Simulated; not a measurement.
# YLuAs2 (ordered alloy on rocksalt lattice): from bands to localised orbitals

Where do the localised orbitals of YLuAs2 (ordered alloy on rocksalt lattice) sit, how far are they spread, and how do the settings change that? The runs, in order: PBE, anion s p, 4×4×4; PBE, anion s p, 4×4×2; PBE, anion s p, 6×6×4; PBE, anion p, 4×4×4; PBE, metal d and anion p, 4×4×4; PBE, metal d and anion p, disentangled, 4×4×4; PBE, metal d, 4×4×4; r2SCAN, anion s p, 4×4×4 (level, trial orbitals, Wannier mesh).

Program: an electronic-structure code. Level of theory: plane waves, PAW. These are calculated values, not measurements.

4 further runs of the same task are left out: 4 that didn't finish. Runs told in other sessions of the task aren't counted.

**1. The starting structure**

The structure is tetragonal, space group P4/mmm (No. 123). Conventional cell: a = 4.069 Å, b = 4.069 Å, c = 5.749 Å, α = 90.00°, β = 90.00°, γ = 90.00°. Y (site symmetry 4/mmm) is surrounded by 6 As at 2.87 to 2.88 Å. Around As (site symmetry 4/mmm) lie 2 Y at 2.87 Å and 4 Lu at 2.88 Å. Lu (site symmetry 4/mmm) is surrounded by 6 As at 2.87 to 2.88 Å. Around As (site symmetry 4/mmm) lie 2 Lu at 2.87 Å and 4 Y at 2.88 Å.

Structure file:

```xyz
4
Lattice="4.0693 0.0000 0.0000 0.0000 4.0693 0.0000 0.0000 0.0000 5.7491" Properties=species:S:1:pos:R:3 pbc="T T T"
Y     0.0000    0.0000    0.0000
As    0.0000    0.0000    2.8745
Lu    2.0346    2.0346    2.8745
As    2.0346    2.0346    0.0000
```

The cell was relaxed beforehand with r2SCAN; those runs aren't shown. No run includes spin-orbit coupling, which matters for Lu.

**2. PBE, anion s p, 4×4×4**

input.yaml reads:

```yaml
crystal:
  lattice:
    - [4.0692511984, 0.0, 0.0]
    - [0.0, 4.0692511984, 0.0]
    - [0.0, 0.0, 5.7490900357]
  atoms:
    - { symbol: "Y", position: [0.0, 0.0, 0.0] }
    - { symbol: As, position: [0.0, 0.0, 0.5] }
    - { symbol: Lu, position: [0.5, 0.5, 0.5] }
    - { symbol: As, position: [0.5, 0.5, 0.0] }
kpoints:
  mp_grid: { grid: [6, 6, 4] }
  band_path:
    path:
      - [[0.0, 0.0, 0.0], [-3.288843224088e-53, 0.5, 0.0], [0.5, 0.5, 0.0], [0.0, 0.0, 0.0], [0.0, 0.0, 0.5], [-3.288843224088e-53, 0.5, 0.5], [0.5, 0.5, 0.5], [0.0, 0.0, 0.5]]
      - [[-3.288843224088e-53, 0.5, 0.0], [-3.288843224088e-53, 0.5, 0.5]]
      - [[0.5, 0.5, 0.0], [0.5, 0.5, 0.5]]
    npoints: 10
hamiltonian:
  xc: pbe
scf:
  occupations: { method: fermi_dirac, width: 0.02 }
  n_extra_bands: 6
output:
  forces: false
  stress: false
  eigenvalues: true
  wannier:
    kmesh: [4, 4, 4]
    projections: [{ species: As, l: s, shell: 4 }, { species: As, l: p, shell: 4 }]
    minimise: true
    write_hr: true
    conv_tol: 1.0e-08
    max_iter: 3000
```

Command:

```
dft run input.yaml --threads 4 --pin off --max-ram 3686MiB --backend cpu --events-out ev --progress --plain --runs-dir out
```

The program printed:

```text
Warning: RAYON_NUM_THREADS=4 ignored (pool sized by the plan → 4); use --threads N
Lu: projections on atomic orbitals take those of the free atom [Kr 4d10] 4f14 5s2 5p6 5d1 6s2, of charge +0.00 (hamiltonian.pseudopotentials.projection_atoms); the dataset's partial waves leave at most 5.1e-5 of an orbital's norm unspanned inside its sphere
scf.n_extra_bands = 6 over 33 filled bands (N_el = 66.0): the run solves 39 bands
Engine: dft, aarch64-unknown-linux-gnu
Pseudopotentials: kind: paw
Pseudopotential: Y, paw, valence charge 11, recommended cutoff 420 eV (normal), Y.paw
Pseudopotential: As, paw, valence charge 15, recommended cutoff 420 eV (normal), As.paw
Pseudopotential: Lu, paw, valence charge 25, recommended cutoff 420 eV (normal), Lu.paw
Functional definition: PBE
  parameter kappa = 0.804
  parameter beta = 0.06672455060314922
  exchange = pbe_x(kappa = kappa, mu = beta*pi^2/3)
  correlation = pbe_c(beta = beta)
Crystal: 4 atoms, lattice volume = 95.198 Å³
Basis set: ecut = 420 eV, 1875 PW (Γ)
Bands: 39, of which v1, the nominal top of the filled ones, is band 33 counted from 1 (32 counted from 0)
Symmetry: 16 space group operations
Space group: P4/mmm (ITA 123), of the structure as read, at distance tolerance 4.6e-5 Å
k-points: 30 of 144
Non-local potential: Y, projectors of the file, l = 0: 3, l = 1: 2, l = 2: 2, l = 3: 1
Non-local potential: As, projectors of the file, l = 0: 2, l = 1: 2, l = 2: 3, l = 3: 1
Non-local potential: Lu, projectors of the file, l = 0: 3, l = 1: 2, l = 2: 2, l = 3: 3
PAW form: soft (Blöchl's): semilocal exchange-correlation on the pseudo side does not see the compensation charge
PAW one-centre angular grid: Y, 590 points (default); XC on 64 Gauss nodes
PAW one-centre angular grid: As, 590 points (default); XC on 64 Gauss nodes
PAW one-centre angular grid: Lu, 590 points (default); XC on 64 Gauss nodes
Initial density: superposition of atomic densities (neutral atoms: chi_scale 0, normalization atom), corrected by the library's trained network
Initial wavefunctions: pseudopotential atomic-orbital guess
Functional: x = pbe(κ = 0.804, μ = 0.2195149727645171), c = pbe(β = 0.06672455060314922)
SCF iter   1: F=—  HF=-28299.359666 eV  |F-HF|=—  |Δ(HF+E_count)|=         —  Δρ=8.50e-4  dr2=2.33e-3  ethr=1.77e-3  ⟨swp⟩=6.2  Hψ=4838  notcnv=0
preconditioner: auto → Resta (q_TF=auto, 2.567 Å⁻¹)  ε∞=5.7  [insulator: Δε(μ)=0.111 eV  Ē_g=10.495 eV  σ=0.020 eV  W_gap=0.57  n_scr=28 (ndim 8)  ℏωp=22.8 eV  f_vac=0.000  D(μ)=0.91/eV (n_scr^D=2)  ε∞_Penn≈5.7]
SCF iter   2: F=—  HF=-28299.357292 eV  |F-HF|=—  |Δ(HF+E_count)|=   2.37e-3  Δρ=5.50e-4  dr2=7.95e-4  ethr=3.53e-6  ⟨swp⟩=3.1  Hψ=3041  notcnv=0  defer=32
SCF iter   3: F=—  HF=-28299.357187 eV  |F-HF|=—  |Δ(HF+E_count)|=   1.05e-4  Δρ=4.15e-4  dr2=1.85e-4  ethr=1.20e-6  ⟨swp⟩=2.5  Hψ=2241  notcnv=0  defer=32
SCF iter   4: F=—  HF=-28299.357102 eV  |F-HF|=—  |Δ(HF+E_count)|=   8.51e-5  Δρ=1.71e-4  dr2=2.84e-5  ethr=2.81e-7  ⟨swp⟩=2.1  Hψ=1980  notcnv=0  defer=32
SCF iter   5: F=—  HF=-28299.357102 eV  |F-HF|=—  |Δ(HF+E_count)|=   7.66e-7  Δρ=4.57e-5  dr2=2.34e-6  ethr=4.30e-8  ⟨swp⟩=2.6  Hψ=2157  notcnv=0  defer=32
SCF iter   6: F=—  HF=-28299.357101 eV  |F-HF|=—  |Δ(HF+E_count)|=   1.09e-6  Δρ=1.63e-5  dr2=2.72e-7  ethr=3.55e-9  ⟨swp⟩=2.1  Hψ=2129  notcnv=0  defer=32
SCF iter   7: F=-28299.357101 eV  HF=-28299.357101 eV  |F-HF|=3.88e-9  |Δ(HF+E_count)|=   3.37e-7  Δρ=5.20e-6  dr2=2.24e-8  ethr=1.52e-10  ⟨swp⟩=9.5  Hψ=5425  notcnv=0
SCF 1 converged in 7 iterations: F = -28299.357101 eV  dr2 = 2.24e-8
NSCF: frozen V_eff on 93 k-points
NSCF: frozen V_eff on 22 k-points
WARN: eigensolver did not converge (k=19): 1 band(s) unlocked after 20 sweeps at ethr=1.41e-12 eV (storage-precision floor; scheduled 1.00e-12 eV) (lowest unlocked band 38, counted from 0; max residual 2.92e-5 eV among the unlocked bands, 2.92e-5 eV over every band; other slots of this pass that fall short are told together in one closing line; warning suppressed until the next SCF loop or pass starts)
the Wannier pass solved 22 of the 64 points of its mesh, and has the states at the others by symmetry: states obtained by the crystal's operations at points that were solved too leave a residual of 3.44e-13 eV (read by the count's bands and the next), within 6.67e-6 eV
NSCF: frozen V_eff on 22 k-points
the Wannier pass solved 22 of the 64 points of its mesh, and has the states at the others by symmetry: states obtained by the crystal's operations at points that were solved too leave a residual of 3.34e-13 eV (read by the count's bands and the next), within 6.67e-6 eV
SCF converged after 7 iterations
Free energy (F): -28299.357101 eV
Harris-Foulkes:  -28299.357101 eV  (|F-HF|=3.88e-9)
Internal energy: -28299.355938 eV  (E = F + TS)
E sigma→0 (E₀):  -28299.356519 eV
Entropy (-TS):   -0.001163 eV (-0.291 meV/atom)
Fermi energy:    11.789035 eV
--- Per-component energies (eV) ---
  E_band       = -531.046643
  E_kinetic    = 932.853899
  E_local      = -11194.506840  (includes V_loc(G=0)·N_el)
  E_nonlocal   = -716.416663
  E_hartree    = 5151.262597
  E_xc         = -553.140882
  E_vxc        = -620.227008  (∫ρ·V_xc dr)
  E_paw        = -13869.370642  (= ΣΔE_a)
  E_vpaw       = 764.722999  (= ΣTr[D̂ρ^β])
  E_aug_tail   = 0.000048  (compensation charges beyond the density's cutoff)
  E_ewald      = -8050.037453
  E_smearing   = -0.001163  (= −TS)
  E_closure    = -0.000000  (closes the sum)
  Σ components = -28299.357101   (vs F -28299.357101, Δ=0.00e0)
--- Band table (eV; the first three rows and the last of 30) ---
  k-point 0: bands = ["-44.2288", "-30.4169", "-22.5659", "-22.5636", "-22.5521", "-22.5499", "-22.5490", "-22.5490", "-22.5473", "-22.5341", "-22.5341", "-22.5325", "-14.9210", "-14.8926", "-14.8926", "-10.4729", "-10.4110", "-10.4110", "0.6820", "1.8078", "6.9854", "6.9854", "6.9959", "7.0117", "7.0232", "7.0232", "7.0256", "8.8956", "11.1075", "11.1075", "11.4697", "12.4542", "12.4542", "12.4559", "13.3833", "13.3833", "13.4017", "14.1825", "14.1963"]
  k-point 1: bands = ["-44.2287", "-30.4168", "-22.5659", "-22.5643", "-22.5521", "-22.5506", "-22.5490", "-22.5490", "-22.5473", "-22.5341", "-22.5341", "-22.5325", "-14.9206", "-14.8925", "-14.8925", "-10.4775", "-10.4109", "-10.4109", "0.9117", "1.7423", "6.9850", "6.9850", "6.9995", "7.0111", "7.0250", "7.0250", "7.0254", "8.6579", "10.5751", "11.1161", "11.1161", "11.6754", "11.7969", "11.7969", "13.0039", "14.3120", "14.4713", "14.4713", "14.8806"]
  k-point 2: bands = ["-44.2287", "-30.4166", "-22.5659", "-22.5650", "-22.5521", "-22.5513", "-22.5490", "-22.5490", "-22.5473", "-22.5342", "-22.5342", "-22.5325", "-14.9201", "-14.8923", "-14.8923", "-10.4821", "-10.4108", "-10.4108", "1.3672", "1.4499", "6.9846", "6.9846", "6.9986", "7.0106", "7.0252", "7.0268", "7.0268", "8.8959", "9.0759", "11.2426", "11.2426", "11.3171", "11.3171", "12.1759", "12.3336", "14.5537", "14.8372", "15.3896", "15.8273"]
  k-point 29: bands = ["-44.2269", "-30.4075", "-22.5658", "-22.5645", "-22.5513", "-22.5503", "-22.5493", "-22.5493", "-22.5458", "-22.5344", "-22.5344", "-22.5306", "-14.9398", "-14.9398", "-14.9110", "-10.5031", "-10.5031", "-10.4612", "2.0028", "2.0939", "6.9930", "7.0058", "7.0058", "7.0216", "7.0216", "7.0255", "7.0403", "9.2111", "9.2111", "9.2241", "9.4944", "9.4944", "9.5927", "14.7416", "14.7416", "14.9020", "14.9020", "15.1451", "15.8105"]
Wannier search: line search 1 of at most 3000: gauge-dependent spread (as the search counts it) 5.6568799 Å², largest recent change 3.0e-1 Å² and fall left 4.1e-4 Å² against conv_tol 1.0e-8 Å², 0 stops escaped
```

Run time: 6.7 s. Hardware: 4 threads of Arm Neoverse V2, shared host; peak memory 0.47 GiB.

The eigensolver's warning concerns residuals under 0.0001 eV, too small to move the results.

wannier.win names the bands that the functions span: 19-20, combinations of 21-34 (counted from 1; 33 are filled by count, though the bands overlap). Combinations are drawn from entangled bands, so such a model needn't follow any one band.

The head of wannier.spreads.toml:

```toml
omega_i_ang2 = 18.362781496026457
omega_d_ang2 = 0.0012807362099019044
omega_od_ang2 = 3.3409620723558526
omega_total_ang2 = 21.70502430459221
least_projectability = 0.7414150056820369
b_vectors_match_mmn = true
n_iter = 53
converged = true
rejected_fitted_steps = 0
```

The functions (centres in Å, on-site energies from the highest level of the last filled band):

```
n       x       y       z  spread (Å²)  on-site (eV)  nearest atoms  distance (Å)
1   0.363   0.366   3.218        2.652        -4.950            As2          0.62
2   1.671   2.462   0.267        2.646        -4.848            As4          0.62
3   0.095   0.093   2.273        2.722        -4.741            As2          0.62
4  -0.585   0.106   2.995        2.726        -4.679            As2          0.61
5   0.108  -0.585   2.997        2.725        -4.681            As2          0.61
6   1.984   2.079  -0.591        2.910        -4.710            As4          0.59
7   2.629   2.126   0.145        2.666        -4.642            As4          0.62
8   1.872   1.459   0.163        2.658        -4.686            As4          0.62
```

The largest hoppings ⟨m, 0|H|n, R⟩, one of each Hermitian pair (signs follow the phases of the functions):

```
m  n      R  distance (Å)  t (eV)
1  3  0 0 0          1.02   2.111
2  8  0 0 0          1.03   2.044
2  7  0 0 0          1.02  -2.020
7  8  0 0 0          1.01   1.944
1  5  0 0 0          1.01   1.940
1  4  0 0 0          1.01   1.939
3  5  0 0 0          0.99  -1.919
3  4  0 0 0          0.99  -1.917
```

Interpolated bands at the corners of the path, eV from the highest level of the last filled band:

```
point      e1      e2     e3     e4     e5     e6     e7     e8
    Γ  -11.77  -10.65  -3.56  -1.35  -1.35   0.00   0.00   0.00
    X  -10.55  -10.46  -4.47  -4.07  -2.76  -2.54  -2.45  -2.36
    M  -10.68  -10.62  -3.57  -3.57  -1.47  -1.33  -1.33  -1.22
    Γ  -11.77  -10.65  -3.56  -1.35  -1.35   0.00   0.00   0.00
    Z  -11.09  -11.00  -3.56  -3.38  -1.21  -1.21  -1.14  -1.14
    R  -10.26  -10.19  -5.45  -4.95  -2.62  -2.61  -2.54  -2.53
    A  -10.45  -10.36  -3.24  -3.24  -3.23  -2.96  -2.96  -2.86
    Z  -11.09  -11.00  -3.56  -3.38  -1.21  -1.21  -1.14  -1.14
    X  -10.55  -10.46  -4.47  -4.07  -2.76  -2.54  -2.45  -2.36
    R  -10.26  -10.19  -5.45  -4.95  -2.62  -2.61  -2.54  -2.53
    M  -10.68  -10.62  -3.57  -3.57  -1.47  -1.33  -1.33  -1.22
    A  -10.45  -10.36  -3.24  -3.24  -3.23  -2.96  -2.96  -2.86
```

Along the path each interpolated band stays within 0.02, 0.01, 0.08, 0.27, 0.17, 0.29, 0.13, 0.17 eV of the nearest computed level, from the lowest band up.

**3. PBE, anion s p, 4×4×2**

Changes to input.yaml since step 2:

```diff
@@ -28,3 +28,3 @@
   wannier:
-    kmesh: [4, 4, 4]
+    kmesh: [4, 4, 2]
     projections: [{ species: As, l: s, shell: 4 }, { species: As, l: p, shell: 4 }]
@@ -34 +34,5 @@
     max_iter: 3000
+  write_density: true
+  write_potential: true
+  elf: true
+  volumetric_format: npy
```

Command:

```
dft run input.yaml --threads 4 --pin off --max-ram 3686MiB --backend cpu --events-out ev --progress --plain --runs-dir out
```

The program printed, cut to the lines that bear on the results:

```text
Warning: RAYON_NUM_THREADS=4 ignored (pool sized by the plan → 4); use --threads N
Lu: projections on atomic orbitals take those of the free atom [Kr 4d10] 4f14 5s2 5p6 5d1 6s2, of charge +0.00 (hamiltonian.pseudopotentials.projection_atoms); the dataset's partial waves leave at most 5.1e-5 of an orbital's norm unspanned inside its sphere
scf.n_extra_bands = 6 over 33 filled bands (N_el = 66.0): the run solves 39 bands
[...]
[... 2 set-up lines as earlier in the session ...]
[...]
WARN: eigensolver did not converge (k=13): 1 band(s) unlocked after 20 sweeps at ethr=1.40e-12 eV (storage-precision floor; scheduled 1.00e-12 eV) (lowest unlocked band 38, counted from 0; max residual 1.67e-5 eV among the unlocked bands, 1.67e-5 eV over every band; other slots of this [...]
the Wannier pass solved 15 of the 32 points of its mesh, and has the states at the others by symmetry: states obtained by the crystal's operations at points that were solved too leave a residual of 5.50e-13 eV (read by the count's bands and the next), within 1.67e-5 eV
SCF converged after 7 iterations
Free energy (F): -28299.357101 eV
[...]
E sigma→0 (E₀):  -28299.356519 eV
Entropy (-TS):   -0.001163 eV (-0.291 meV/atom)
Fermi energy:    11.789035 eV
[...]
--- Band table (eV; the first three rows and the last of 30) ---
[...]
Wannier search: line search 1 of at most 3000: gauge-dependent spread (as the search counts it) 5.2886611 Å², largest recent change 2.4e-1 Å² and fall left 7.4e-4 Å² against conv_tol 1.0e-8 Å², 0 stops escaped
```

Wall time 5.6 s (4 threads of Arm Neoverse V2, shared host); peak memory 0.51 GiB.

The eigensolver's warning concerns residuals under 0.0001 eV, too small to move the results.

wannier.win names the bands that the functions span: 19-20, combinations of 21-34 (counted from 1; 33 are filled by count, though the bands overlap). Combinations are drawn from entangled bands, so such a model needn't follow any one band.

The head of wannier.spreads.toml:

```toml
omega_i_ang2 = 16.81709304706027
omega_d_ang2 = 0.0013734320231133111
omega_od_ang2 = 3.1336543797617957
omega_total_ang2 = 19.952120858845177
least_projectability = 0.7414150055063787
b_vectors_match_mmn = true
n_iter = 67
converged = true
rejected_fitted_steps = 2
```

The functions (centres in Å, on-site energies from the highest level of the last filled band):

```
n       x       y       z  spread (Å²)  on-site (eV)  nearest atoms  distance (Å)
1  -0.408  -0.432   3.086        2.394        -5.078            As2          0.63
2   2.429   2.506   0.180        2.360        -5.020            As4          0.64
3  -0.154   0.591   3.026        2.423        -4.949            As2          0.63
4   0.599  -0.127   3.019        2.427        -4.933            As2          0.63
5  -0.023  -0.020   2.299        2.688        -4.043            As2          0.58
6   2.048   2.043  -0.547        2.907        -4.003            As4          0.55
7   1.418   2.137   0.140        2.380        -4.889            As4          0.64
8   2.229   1.444   0.152        2.373        -4.932            As4          0.64
```

Along the path each interpolated band stays within 0.03, 0.02, 0.16, 0.46, 0.16, 0.28, 0.19, 0.25 eV of the nearest computed level, from the lowest band up.

**4. PBE, anion s p, 6×6×4**

Changes to input.yaml since step 3:

```diff
@@ -28,3 +28,3 @@
   wannier:
-    kmesh: [4, 4, 2]
+    kmesh: [6, 6, 4]
     projections: [{ species: As, l: s, shell: 4 }, { species: As, l: p, shell: 4 }]
@@ -34,5 +34 @@
     max_iter: 3000
-  write_density: true
-  write_potential: true
-  elf: true
-  volumetric_format: npy
```

Command:

```
dft run input.yaml --threads 4 --pin off --max-ram 3686MiB --backend cpu --events-out ev --progress --plain --runs-dir out
```

The program printed, cut to the lines that bear on the results:

```text
Warning: RAYON_NUM_THREADS=4 ignored (pool sized by the plan → 4); use --threads N
Lu: projections on atomic orbitals take those of the free atom [Kr 4d10] 4f14 5s2 5p6 5d1 6s2, of charge +0.00 (hamiltonian.pseudopotentials.projection_atoms); the dataset's partial waves leave at most 5.1e-5 of an orbital's norm unspanned inside its sphere
scf.n_extra_bands = 6 over 33 filled bands (N_el = 66.0): the run solves 39 bands
[...]
[... 4 set-up lines as earlier in the session ...]
[...]
WARN: eigensolver did not converge (k=31): 1 band(s) unlocked after 20 sweeps at ethr=1.40e-12 eV (storage-precision floor; scheduled 1.00e-12 eV) (lowest unlocked band 38, counted from 0; max residual 6.98e-6 eV among the unlocked bands, 8.02e-6 eV over every band; other slots of this [...]
SCF converged after 7 iterations
Free energy (F): -28299.357101 eV
[...]
E sigma→0 (E₀):  -28299.356519 eV
Entropy (-TS):   -0.001163 eV (-0.291 meV/atom)
Fermi energy:    11.789035 eV
[...]
--- Band table (eV; the first three rows and the last of 30) ---
[...]
Wannier search: line search 1 of at most 3000: gauge-dependent spread (as the search counts it) 5.8973466 Å², largest recent change 3.7e-1 Å² and fall left 3.9e-4 Å² against conv_tol 1.0e-8 Å², 0 stops escaped
WARN: <dir> 38 periodic images of 38 elements of H(R) lie 4.88e-4 to 1.95e-3 Å beyond their element's nearest image, near the 9.77e-4 Å window within which an element is shared among its images; whether they share it moves the interpolated H(k) by 3.2e-3 eV (Frobenius norm, root mean [...]
```

Run time: 8.7 s. Hardware: 4 threads of Arm Neoverse V2, shared host; peak memory 0.55 GiB.

The eigensolver's warning concerns residuals under 0.0001 eV, too small to move the results.

wannier.win names the bands that the functions span: 19-20, combinations of 21-34 (counted from 1; 33 are filled by count, though the bands overlap). Combinations are drawn from entangled bands, so such a model needn't follow any one band.

The head of wannier.spreads.toml:

```toml
omega_i_ang2 = 20.009152530872882
omega_d_ang2 = 0.0012291333138310606
omega_od_ang2 = 3.4496181226740714
omega_total_ang2 = 23.459999786860784
least_projectability = 0.734170224653432
b_vectors_match_mmn = true
n_iter = 49
converged = true
rejected_fitted_steps = 1
```

The functions (centres in Å, on-site energies from the highest level of the last filled band):

```
n       x       y       z  spread (Å²)  on-site (eV)  nearest atoms  distance (Å)
1  -0.389   0.389   3.140        2.899        -4.931            As2          0.61
2   2.438   1.635   0.234        2.834        -4.834            As4          0.61
3  -0.046   0.046   2.281        3.086        -4.531            As2          0.60
4   0.569   0.126   3.029        2.934        -4.806            As2          0.60
5  -0.127  -0.569   3.029        2.934        -4.806            As2          0.60
6   2.064   2.005  -0.580        3.075        -4.587            As4          0.58
7   1.462   1.896   0.165        2.849        -4.740            As4          0.61
8   2.168   2.609   0.163        2.849        -4.738            As4          0.61
```

Along the path each interpolated band stays within 0.01, 0.01, 0.07, 0.14, 0.10, 0.15, 0.14, 0.08 eV of the nearest computed level, from the lowest band up.

(Continued in part 2 of 4.)
